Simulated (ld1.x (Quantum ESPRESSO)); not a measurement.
**A PAW potential for Be, from input to tests**

Do these settings give a usable potential? It is generated, then checked for transferability, scattering, ghosts and hardness.

Program: ld1.x (Quantum ESPRESSO) 7.5. Reference atom: PBE, scalar-relativistic, spherical and spin-unpolarised. All values are calculated.

### 1 The design

The settings as typed:

```
element                 : beryllium (Be, Z = 4)
type                    : PAW
frozen core             : [He]
valence charge          : 2
reference configuration : 2s2 2p0
partial waves           : 2s (bound): rcut 1.20, rcutus 1.65 bohr; 2s channel at 2.5 Ry: rcut 1.20, rcutus 1.65 bohr; 2p (bound, empty): rcut 2.60, rcutus 3.30 bohr; 2p channel at 1.05 Ry: rcut 2.60, rcutus 3.30 bohr; 3d channel at 0.45 Ry: rcut 2.05, rcutus 2.40 bohr
local potential         : all-electron potential smoothed inside 2.20 bohr (lloc = -1)
core correction         : a·sin(br)/r model core inside 1.82 bohr
augmentation charge     : PSQ, inside the norm-conserving radii
```

The outer shells as boxes (Hund's rule for the drawing; the calculation is spin-unpolarised):

```
[He] core
2s [↑↓]
2p [  ][  ][  ]
```

An earlier all-electron run gives the scale for the radii.

All-electron outer shells of the reference configuration (PBE, scalar-relativistic, ld1.x):

```
shell  level (eV)  outermost node (bohr)  outermost maximum (bohr)
   1s     -106.21                      –                      0.27
   2s       -5.61                   0.59                      2.04
   2p       -2.02                      –                      2.28
```

### 2 Generating the potential

Be.in reads:

```
 &input
   title='Be', zed=4., rel=1, dft='PBE', iswitch=3,
   config='[He] 2s2 2p0 3d-2',
   nld=3, rlderiv=3.60, eminld=-2.0, emaxld=5.0, deld=0.02
 /
 &inputp
   pseudotype=3, lpaw=.true., tm=.true., lloc=-1, rcloc=2.20,
   nlcc=.true., rcore=1.82,
   which_augfun='PSQ', rmatch_augfun_nc=.true.,
   file_pseudopw='Be.UPF', file_wfcaegen='ae.wfc', file_wfcncgen='nc.wfc', file_beta='beta', file_chi='chi', file_wfcusgen='us.wfc'
 /
5
2S  1  0   2.00   0.00  1.20  1.65  0.0
2S  1  0   0.00   2.50  1.20  1.65  0.0
2P  2  1   0.00   0.00  2.60  3.30  0.0
2P  2  1   0.00   1.05  2.60  3.30  0.0
3D  3  2  -2.00   0.45  2.05  2.40  0.0
 &test
   configts(1)='2s2 2p0'
 /
```

Command:

```bash
$ ld1.x < Be.in > Be.out
```

Output in Be.out (without the banner and most projector matrices):

```text
     Program LD1 v.7.5

     !!!!!!!!!!!!!!!!!!! WARNING !!!!!!!!!!!!!!!!!!!!!!!
     Message from routine ld1_readin:
     US requires at least two energies per channel 3D
     !!!!!!!!!!!!!!!!!!!!!!!!!!!!!!!!!!!!!!!!!!!!!!!!!!!
     --------------------------- All-electron run ----------------------------

     Be
     scalar relativistic calculation

     atomic number is  4.00
     dft =PBE   lsd =0 sic =0 latt =0  beta=0.20 tr2=1.0E-14
     Exchange-correlation= PBE
                           (   1   4   3   4   0   0   0)
     mesh =1041 r(mesh) = 100.85720 a.u. xmin = -7.00 dx = 0.01250
     1 Ry =  13.60569312 eV, c = 137.03599908

     n l     nl                  e(Ry)          e(Ha)          e(eV)
     1 0     1S 1( 2.00)        -7.8065        -3.9033      -106.2130
     2 0     2S 1( 2.00)        -0.4123        -0.2062        -5.6098
     2 1     2P 1( 0.00)        -0.1484        -0.0742        -2.0185

     final scf error:  5.8E-15 reached in  21 iterations

     Etot =     -29.265949 Ry,     -14.632974 Ha,    -398.183518 eV

     Ekin =      29.133169 Ry,      14.566584 Ha,     396.376955 eV
     Encl =     -67.300390 Ry,     -33.650195 Ha,    -915.668457 eV
     Eh   =      14.340977 Ry,       7.170488 Ha,     195.118930 eV
     Exc  =      -5.439704 Ry,      -2.719852 Ha,     -74.010946 eV

     normalization and overlap integrals

     s(1S/1S) =  1.000000  <r> =   0.4208  <r2> =    0.2416  r(max) =   0.2661
     s(2S/2S) =  1.000000  <r> =   2.6034  <r2> =    8.1460  r(max) =   2.0415
     s(2P/2P) =  1.000000  <r> =   3.2186  <r2> =   13.2412  r(max) =   2.2846

     ------------------------ End of All-electron run ------------------------

     --------------------- Generating PAW atomic setup --------------------

      Generating local potential from pseudized AE potential:
      Matching radius rcloc =   2.2000

      Local pseudo, rcloc= 2.201 Estimated cut-off energy=     4.87 Ry

      Computing core charge for nlcc:

       r > 1.82 : true rho core
       r < 1.82 : rho core = a sin(br)/r    a=   0.01  b=   1.57

      Integrated core pseudo-charge :   0.01
      Wfc-us  2S rcutus= 1.630  Estimated cut-off energy=    15.88 Ry
      Wfc-us  2S rcutus= 1.630  Estimated cut-off energy=    21.62 Ry
      Wfc-us  2P rcutus= 3.283  Estimated cut-off energy=     7.19 Ry
      Wfc-us  2P rcutus= 3.283  Estimated cut-off energy=    15.16 Ry
      Wfc-us  3D rcutus= 2.372  Estimated cut-off energy=    18.49 Ry

     Required augmentation: PSQ   radius:    3.300000

     Q pseudized with Bessel functions
     Expected ecutrho=     165.2446 due to l1=  0   l2=  2

     Estimated PAW energy =   -6.543982 Ryd

     The PAW screened D coefficients
     0.20155     0.31230     0.00000     0.00000     0.00000
     0.31230     0.47399     0.00000     0.00000     0.00000
     0.00000     0.00000    -0.07573    -0.01834     0.00000
     0.00000     0.00000    -0.01834    -0.50794     0.00000
     0.00000     0.00000     0.00000     0.00000    -0.00933

     The PAW descreened D coefficients (US)
     0.23861     0.33943     0.00000     0.00000     0.00000
     0.33943     0.47523     0.00000     0.00000     0.00000
     0.00000     0.00000     0.17448    -0.01097     0.00000
     0.00000     0.00000    -0.01097     2.80106     0.00000
     0.00000     0.00000     0.00000     0.00000    -0.00939

     ------------------- End of pseudopotential generation -------------------

     [... the all-electron block is printed once more ...]


     Computing logarithmic derivative in   3.60555
     Computing logarithmic derivative in   3.60555
     Computing the partial wave expansion
     R is outside the sphere for l=    0 j= 0.00
     R is outside the sphere for l=    0 j= 0.00
     R is outside the sphere for l=    1 j= 0.00
     R is outside the sphere for l=    1 j= 0.00
     R is outside the sphere for l=    2 j= 0.00

     ---------------------- Testing the pseudopotential ----------------------

     Be
     scalar relativistic calculation

     atomic number is  4.00   valence charge is  2.00
     dft = SLA  PW   PBX  PBC   lsd =0 sic =0 latt =0  beta=0.20 tr2=1.0E-14
     mesh =1041 r(mesh) = 100.85720 xmin = -7.00 dx = 0.01250

     n l     nl             e AE (Ry)        e PS (Ry)    De AE-PS (Ry)
     1 0     2S   1( 2.00)       -0.41231       -0.41231        0.00000
     2 1     2P   1( 0.00)       -0.14836       -0.14836        0.00000

     eps = 3.2E-16  iter =  3

     Etot =     -29.265949 Ry,     -14.632974 Ha,    -398.183518 eV
     Etotps =    -6.543984 Ry,      -3.271992 Ha,     -89.035441 eV

     Ekin =       2.257347 Ry,       1.128674 Ha,      30.712777 eV
     Encl =      -4.758825 Ry,      -2.379412 Ha,     -64.747107 eV
     Ehrt =       1.397197 Ry,       0.698598 Ha,      19.009833 eV
     Ecxc =      -5.439704 Ry,      -2.719852 Ha,     -74.010944 eV
     (Ecc =      -0.002342 Ry,      -0.001171 Ha,      -0.031868 eV)

     ---------------------- End of pseudopotential test ----------------------
```

Wall time 0.83 s (1 thread of Neoverse-V2, shared host). This counts the later configuration tests of the new file too.

Partial waves on a coarse radial grid (AE all-electron, PS pseudo):

| r (bohr) | 2p AE | 2p PS |
| --- | --- | --- |
| 0.165 | 0.0303 | 0.0075 |
| 0.330 | 0.0922 | 0.0294 |
| 0.495 | 0.1621 | 0.0644 |
| 0.660 | 0.2302 | 0.1101 |
| 0.825 | 0.2922 | 0.1638 |
| 0.990 | 0.3463 | 0.2220 |
| 1.155 | 0.3929 | 0.2815 |
| 1.320 | 0.4334 | 0.3389 |
| 1.485 | 0.4666 | 0.3915 |
| 1.650 | 0.4924 | 0.4369 |
| 1.815 | 0.5113 | 0.4735 |
| 1.980 | 0.5238 | 0.5007 |
| 2.145 | 0.5306 | 0.5185 |
| 2.310 | 0.5324 | 0.5275 |
| 2.475 | 0.5299 | 0.5290 |
| 2.640 | 0.5238 | 0.5244 |
| 2.805 | 0.5148 | 0.5155 |
| 2.970 | 0.5033 | 0.5037 |
| 3.135 | 0.4899 | 0.4900 |
| 3.300 | 0.4752 | 0.4752 |
| 3.465 | 0.4594 | 0.4594 |
| 3.630 | 0.4430 | 0.4430 |
| 3.795 | 0.4261 | 0.4261 |
| 3.960 | 0.4091 | 0.4091 |
| 4.125 | 0.3921 | 0.3921 |
| 4.290 | 0.3752 | 0.3752 |

### 3 Transferability test

Be.test.in reads:

```
 &input
   title='Be', zed=4., rel=1, dft='PBE', iswitch=2,
   config='[He] 2s2 2p0 3d-2'
 /
 &test
   file_pseudo='Be.UPF', nconf=6,
   configts(1)='2s2 2p0',
   configts(2)='2s1 2p0',
   configts(3)='2s1.5 2p0',
   configts(4)='2s1 2p1',
   configts(5)='2s0 2p2',
   configts(6)='2s0 2p1'
 /
```

Command:

```bash
$ ld1.x < Be.test.in > Be.test.out
```

Be.test.out, the pseudopotential blocks:

```text
     ---------------------- Testing the pseudopotential ----------------------

     Be
     scalar relativistic calculation

     atomic number is  4.00   valence charge is  2.00
     dft =SLA  PW   PBX  PBC   lsd =0 sic =0 latt =0  beta=0.20 tr2=1.0E-14
     mesh =1041 r(mesh) = 100.85720 xmin = -7.00 dx = 0.01250

     n l     nl             e AE (Ry)        e PS (Ry)    De AE-PS (Ry)
     1 0     2S   1( 2.00)       -0.41231       -0.41231        0.00000
     2 1     2P   1( 0.00)       -0.14836       -0.14836        0.00000

     eps = 3.2E-16  iter =  3

     Etot =     -29.265949 Ry,     -14.632974 Ha,    -398.183519 eV
     Etotps =    -6.543984 Ry,      -3.271992 Ha,     -89.035441 eV

     Ekin =       2.257347 Ry,       1.128674 Ha,      30.712777 eV
     Encl =      -4.758825 Ry,      -2.379412 Ha,     -64.747107 eV
     Ehrt =       1.397197 Ry,       0.698598 Ha,      19.009833 eV
     Ecxc =      -5.439704 Ry,      -2.719852 Ha,     -74.010944 eV
     (Ecc =      -0.002342 Ry,      -0.001171 Ha,      -0.031868 eV)

     ---------------------- End of pseudopotential test ----------------------

     ---------------------- Testing the pseudopotential ----------------------

     Be
     [...]
     n l     nl             e AE (Ry)        e PS (Ry)    De AE-PS (Ry)
     1 0     2S   1( 1.00)       -1.00697       -1.00693       -0.00004
     2 1     2P   1( 0.00)       -0.71855       -0.71830       -0.00025

     eps = 8.4E-15  iter = 11

     Etot =     -28.563987 Ry,     -14.281994 Ha,    -388.632847 eV
     Etotps =    -5.842011 Ry,      -2.921006 Ha,     -79.484614 eV
     dEtot_ae =       0.701961 Ry
     dEtot_ps =       0.701973 Ry,   Delta E=      -0.000011 Ry

     [...]
     ---------------------- End of pseudopotential test ----------------------

     ---------------------- Testing the pseudopotential ----------------------

     Be
     [...]
     n l     nl             e AE (Ry)        e PS (Ry)    De AE-PS (Ry)
     1 0     2S   1( 1.50)       -0.69809       -0.69811        0.00002
     2 1     2P   1( 0.00)       -0.41669       -0.41669       -0.00000

     eps = 3.8E-15  iter =  8

     Etot =     -28.989532 Ry,     -14.494766 Ha,    -394.422676 eV
     Etotps =    -6.267561 Ry,      -3.133780 Ha,     -85.274505 eV
     dEtot_ae =       0.276417 Ry
     dEtot_ps =       0.276424 Ry,   Delta E=      -0.000007 Ry

     [...]
     ---------------------- End of pseudopotential test ----------------------

     ---------------------- Testing the pseudopotential ----------------------

     Be
     [...]
     n l     nl             e AE (Ry)        e PS (Ry)    De AE-PS (Ry)
     1 0     2S   1( 1.00)       -0.45311       -0.45324        0.00013
     2 1     2P   1( 1.00)       -0.18631       -0.18643        0.00011

     eps = 8.3E-15  iter =  9

     Etot =     -29.000445 Ry,     -14.500222 Ha,    -394.571149 eV
     Etotps =    -6.278546 Ry,      -3.139273 Ha,     -85.423973 eV
     dEtot_ae =       0.265504 Ry
     dEtot_ps =       0.265438 Ry,   Delta E=       0.000066 Ry

     [...]
     ---------------------- End of pseudopotential test ----------------------

     ---------------------- Testing the pseudopotential ----------------------

     Be
     [...]
     n l     nl             e AE (Ry)        e PS (Ry)    De AE-PS (Ry)
     1 0     2S   1( 0.00)       -0.48384       -0.48466        0.00083
     2 1     2P   1( 2.00)       -0.21601       -0.21600       -0.00001

     eps = 8.1E-17  iter = 12

     Etot =     -28.732990 Ry,     -14.366495 Ha,    -390.932239 eV
     Etotps =    -6.010902 Ry,      -3.005451 Ha,     -81.782491 eV
     dEtot_ae =       0.532959 Ry
     dEtot_ps =       0.533082 Ry,   Delta E=      -0.000123 Ry

     [...]
     ---------------------- End of pseudopotential test ----------------------

     ---------------------- Testing the pseudopotential ----------------------

     Be
     [...]
     n l     nl             e AE (Ry)        e PS (Ry)    De AE-PS (Ry)
     1 0     2S   1( 0.00)       -1.01051       -1.01397        0.00346
     2 1     2P   1( 1.00)       -0.72432       -0.72518        0.00086

     eps = 6.7E-15  iter = 17

     Etot =     -28.276661 Ry,     -14.138331 Ha,    -384.723579 eV
     Etotps =    -5.554525 Ry,      -2.777263 Ha,     -75.573169 eV
     dEtot_ae =       0.989287 Ry
     dEtot_ps =       0.989459 Ry,   Delta E=      -0.000171 Ry

     [...]
     ---------------------- End of pseudopotential test ----------------------
```

Excitation and ionisation energies from 2s2 2p0, with the error of the potential.

```tsv
valence configuration	charge	ΔE all-electron (eV)	error AE − PS (meV)
2s1 2p0	+1	9.551	-0.1
2s1.5 2p0	+0.5	3.761	-0.1
2s1 2p1	0	3.612	+0.9
2s0 2p2	0	7.251	-1.7
2s0 2p1	+1	13.460	-2.3
```

### 4 Logarithmic derivatives

Taken from the files of the generation run. The phase is arctan(r·u′/u) with u = r·R, unwrapped, with energies in Ry. A pole is an energy at which the radial function vanishes at the test radius. The pseudo phase is shifted by a multiple of π to meet the all-electron one at the reference energy. Levels narrower than the energy grid can be missing from the poles. The last column is the largest difference on the grid between −1 and +1 Ry.

| channel | radius (bohr) | reference (Ry) | poles AE | poles PS | window around the reference with phases within 0.05 rad (Ry) | largest difference near zero (rad) |
| --- | --- | --- | --- | --- | --- | --- |
| s | 3.61 | -0.41 | -0.11, 2.87 | -0.11, 2.87 | below 4.9 | 0.000 |
| p | 3.61 | -0.15 | 0.20, 2.67 | 0.20, 2.26 | below 1.4 | 0.005 |
| d | 3.61 | 0.45 | 1.63 | 1.64 | below 2.7 | 0.001 |

Phases (rad) along the scan:

| E (Ry) | p AE | p PS | d AE | d PS |
| --- | --- | --- | --- | --- |
| -2.00 | 1.364 | 1.361 | 1.384 | 1.384 |
| -1.52 | 1.328 | 1.325 | 1.360 | 1.360 |
| -1.04 | 1.261 | 1.257 | 1.325 | 1.325 |
| -0.56 | 1.061 | 1.056 | 1.264 | 1.264 |
| -0.08 | -1.060 | -1.061 | 1.129 | 1.129 |
| 0.40 | -1.699 | -1.704 | 0.579 | 0.579 |
| 0.88 | -2.025 | -2.027 | -1.096 | -1.095 |
| 1.36 | -3.686 | -3.733 | -1.483 | -1.482 |
| 1.84 | -4.487 | -4.543 | -1.624 | -1.621 |
| 2.32 | -4.648 | -4.732 | -1.751 | -1.739 |
| 2.80 | -4.732 | -4.906 | -2.047 | -1.967 |
| 3.28 | -4.804 | -5.525 | -3.828 | -3.280 |
| 3.76 | -4.910 | -7.335 | -4.477 | -4.374 |
| 4.24 | -5.244 | -7.632 | -4.613 | -4.562 |
| 4.72 | -7.157 | -7.724 | -4.678 | -4.638 |

### 5 Plane-wave convergence, by spherical Bessel functions

This step uses the generator's waves and projectors in a separate script. Basis: spherical Bessel functions vanishing at 20 bohr, q² up to the cutoff; potential fixed at the reference.

All-electron valence levels (Ry): 2s -0.4123, 2p -0.1484. The lowest levels of each channel (Ry) by cutoff; the last column sums, over occupied levels, occupation times the distance from the level at 400 Ry. A positive value at high cutoff is not a bound level.

| cutoff (Ry) | s #1 | p #1 | d #1 | f #1 | Σ f·Δε (mRy) |
| --- | --- | --- | --- | --- | --- |
| 8 | -0.4088 | -0.1483 | 0.0653 | 0.1138 | 7.0 |
| 10 | -0.4109 | -0.1483 | 0.0653 | 0.1138 | 2.9 |
| 12 | -0.4119 | -0.1484 | 0.0653 | 0.1138 | 0.9 |
| 15 | -0.4122 | -0.1484 | 0.0653 | 0.1138 | 0.2 |
| 18 | -0.4123 | -0.1484 | 0.0653 | 0.1138 | 0.1 |
| 400 | -0.4123 | -0.1484 | 0.0653 | 0.1138 | 0.0 |

The sum stays within 10 mRy from 8 Ry and within 1 mRy from 12 Ry. The sum leaves out empty levels, which can need more. Ghost test: no level below the all-electron spectrum of its channel (s, p, d, f tested).

### 6 What came out

| quantity | value |
| --- | --- |
| cutoffs for 10 and 1 mRy, occupied levels | 8 Ry and 12 Ry |
| bound ghosts | none found |
| largest test error (AE − PS) | -2.3 meV, for 2s0 2p1 |
| largest phase difference near zero energy, channels read | 0.005 rad |
| lowest eigenvalue of the overlap (Bessel basis) | 0.378 (p) |
| density cutoff estimated by the generator | 165 Ry |

What this shows: By total energies transferability is very good: the largest error is 2.3 meV on 13.5 eV, for 2s0 2p1. By its cutoff, 8 Ry for the looser tolerance, it is soft on the atom at that tolerance. It is free of bound ghosts as far as tested. Near zero energy the phases of the channels with partial waves agree within 0.005 rad. All of this concerns the isolated atom, not yet a solid.
